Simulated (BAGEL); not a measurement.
# GeClF3 (SMILES [F][Ge]([F])([F])[Cl]): HF/6-31G(d) (density fitting with qzvpp-jkfit, spherical functions)

Aim: the vertical ionisation energy of GeClF3 at HF/6-31G* (density fitting with qzvpp-jkfit, spherical functions), from 2 runs. 

The results are computed with BAGEL 1.2.2.

6 further runs of the same task are left out: 6 that didn't finish.

### 1 The structure to begin with

GeClF3: 5 atoms, total charge 0, spin state singlet. SMILES: `[F][Ge]([F])([F])[Cl]`. The shape is that of a PBE0-D4/def2-TZVP optimisation.

Bond lengths: F1–Ge2 1.698 Å, Ge2–F3 1.698 Å, Ge2–F4 1.698 Å, Ge2–Cl5 2.086 Å. Angles: F1–Ge2–F3 107.7°, F1–Ge2–F4 107.7°, F1–Ge2–Cl5 111.2°, F3–Ge2–F4 107.7°, F3–Ge2–Cl5 111.2°, F4–Ge2–Cl5 111.2°.

### 2 A single-point energy at HF/6-31G(d) (density fitting with qzvpp-jkfit, spherical functions)

input.json reads:

```json
{ "bagel": [

{
  "title": "molecule",
  "basis": "6-31gs.json",
  "df_basis": "qzvpp-jkfit",
  "angstrom": true,
  "geometry": [
    { "atom": "F", "xyz": [      -1.011200,      -0.526400,       1.272900 ] },
    { "atom": "Ge", "xyz": [       0.010100,      -0.062800,      -0.002300 ] },
    { "atom": "F", "xyz": [       1.569800,      -0.633400,       0.353000 ] },
    { "atom": "F", "xyz": [      -0.522700,      -0.858600,      -1.404800 ] },
    { "atom": "Cl", "xyz": [       0.004000,       2.007500,      -0.260200 ] }
  ]
},

{ "title": "hf" },

{ "title": "print", "file": "orbitals.molden", "orbitals": true }

]}
```

The basis set 6-31G* is read from a file made from the Basis Set Exchange's data (not shown).

The run is started by

```sh
$ BAGEL_NUM_THREADS=1 BAGEL input.json > input.out
```

Log:

```text
* using 1 threads per process

  ===============================================================
  ===============================================================

  *** Geometry ***

  { "atom" : "F", "xyz" : [     -1.910891,     -0.994752,      2.405432 ] },
  { "atom" : "Ge", "xyz" : [      0.019086,     -0.118675,     -0.004346 ] },
  { "atom" : "F", "xyz" : [      2.966492,     -1.196953,      0.667073 ] },
  { "atom" : "F", "xyz" : [     -0.987760,     -1.622519,     -2.654687 ] },
  { "atom" : "Cl", "xyz" : [      0.007559,      3.793625,     -0.491707 ] },

  Number of auxiliary basis functions:      625

  Since a DF basis is specified, we compute 2- and 3-index integrals:
    o Being stored without compression. Storage requirement is 0.042 GB

  Number of basis functions:       92
  Number of electrons      :       76

    * METHOD: MOLECULE                             0.47

  *** RHF ***

  === Nuclear Repulsion ===
   531.6716647391

      * DIIS with orbital gradients will be used.

  === RHF iteration (6-31gs.json) ===
      0      -2832.72809250          0.02139285           0.18
      1      -2832.89695285          0.01484461           0.16
      2      -2833.02296742          0.00079520           0.17
      3      -2833.02354282          0.00033314           0.16
      4      -2833.02362552          0.00005369           0.17
      5      -2833.02362980          0.00001868           0.16
      6      -2833.02363026          0.00000658           0.16
      7      -2833.02363033          0.00000095           0.16
      8      -2833.02363034          0.00000045           0.16
      9      -2833.02363034          0.00000015           0.17
     10      -2833.02363034          0.00000004           0.17
     11      -2833.02363034          0.00000002           0.17
     12      -2833.02363034          0.00000000           0.17
    * SCF iteration converged.

    * Permanent dipole moment:
           (    0.001572,    -0.446071,     0.055597) a.u.

    * METHOD: HF                                   2.50

    * METHOD: PRINT                                0.02

  ===============================================================
```

Run time: 3.3 s. Hardware: 1 thread of Arm Neoverse V1, shared host; peak memory 0.18 GiB.

### 3 The doublet cation at the same level

job.json reads:

```json
{ "bagel": [

{
  "title": "molecule",
  "basis": "6-31gs.json",
  "df_basis": "qzvpp-jkfit",
  "angstrom": true,
  "geometry": [
    { "atom": "F", "xyz": [      -1.011200,      -0.526400,       1.272900 ] },
    { "atom": "Ge", "xyz": [       0.010100,      -0.062800,      -0.002300 ] },
    { "atom": "F", "xyz": [       1.569800,      -0.633400,       0.353000 ] },
    { "atom": "F", "xyz": [      -0.522700,      -0.858600,      -1.404800 ] },
    { "atom": "Cl", "xyz": [       0.004000,       2.007500,      -0.260200 ] }
  ]
},

{ "title": "rohf", "charge": 1, "nopen": 1 },

{ "title": "print", "file": "orbitals.molden", "orbitals": true }

]}
```

The basis set 6-31G* is read from a file made from the Basis Set Exchange's data (not shown).

The run is started by

```sh
$ BAGEL_NUM_THREADS=1 BAGEL job.json > job.out
```

Log:

```text
* using 1 threads per process

  ===============================================================
  ===============================================================

  *** Geometry ***

  { "atom" : "F", "xyz" : [     -1.910891,     -0.994752,      2.405432 ] },
  { "atom" : "Ge", "xyz" : [      0.019086,     -0.118675,     -0.004346 ] },
  { "atom" : "F", "xyz" : [      2.966492,     -1.196953,      0.667073 ] },
  { "atom" : "F", "xyz" : [     -0.987760,     -1.622519,     -2.654687 ] },
  { "atom" : "Cl", "xyz" : [      0.007559,      3.793625,     -0.491707 ] },

  Number of auxiliary basis functions:      625

  Since a DF basis is specified, we compute 2- and 3-index integrals:
    o Being stored without compression. Storage requirement is 0.042 GB

  Number of basis functions:       92
  Number of electrons      :       76

    * METHOD: MOLECULE                             0.46

  *** Open-shell HF ***

  === Nuclear Repulsion ===
   531.6716647391

      * DIIS with orbital gradients will be used.

  === ROHF iteration (6-31gs.json) ===
      0      -2832.18648886          0.04624231           0.33
      1      -2832.38614087          0.03400890           0.32
      2      -2832.47742059          0.02353232           0.32
      3      -2832.55671805          0.00108926           0.31
      4      -2832.55701068          0.00045612           0.31
      5      -2832.55708156          0.00010475           0.32
      6      -2832.55709014          0.00003358           0.32
      7      -2832.55709141          0.00001003           0.32
      8      -2832.55709169          0.00000275           0.32
      9      -2832.55709167          0.00000116           0.31
     10      -2832.55709166          0.00000041           0.32
     11      -2832.55709166          0.00000027           0.32
     12      -2832.55709165          0.00000021           0.33
     13      -2832.55709165          0.00000012           0.32
     14      -2832.55709165          0.00000005           0.33
     15      -2832.55709165          0.00000002           0.34
     16      -2832.55709165          0.00000001           0.33
     17      -2832.55709165          0.00000001           0.33
    * SCF iteration converged.

    * S^2 (ROHF) is 0.7500

    * Permanent dipole moment:
           (    0.018515,    -2.864417,     0.348592) a.u.

    * METHOD: ROHF                                 6.12

    * METHOD: PRINT                                0.02

  ===============================================================
```

It took 6.9 s on 1 thread of Arm Neoverse V1, shared host; peak memory 0.18 GiB.

### 4 Summary of results

Level: HF/6-31G* (density fitting with qzvpp-jkfit, spherical functions).

| quantity | value |
| --- | --- |
| singlet GeClF3: total energy | -2833.02363 Eh |
| singlet GeClF3: dipole moment | 1.14 D |
| singlet GeClF3: HOMO energy | -14.22 eV |
| singlet GeClF3: LUMO energy | 2.36 eV |
| singlet GeClF3: HOMO–LUMO gap | 16.58 eV |
| doublet cation: total energy | -2832.55709 Eh |
| doublet cation: ⟨S²⟩ | 0.750 |
| vertical ionisation energy (to the doublet cation) | 12.695 eV |

What this shows: Removing an electron at fixed nuclei costs 12.70 eV (293 kcal/mol). −ε(HOMO) before ionisation, 14.22 eV, is 1.53 eV above this ionisation energy.
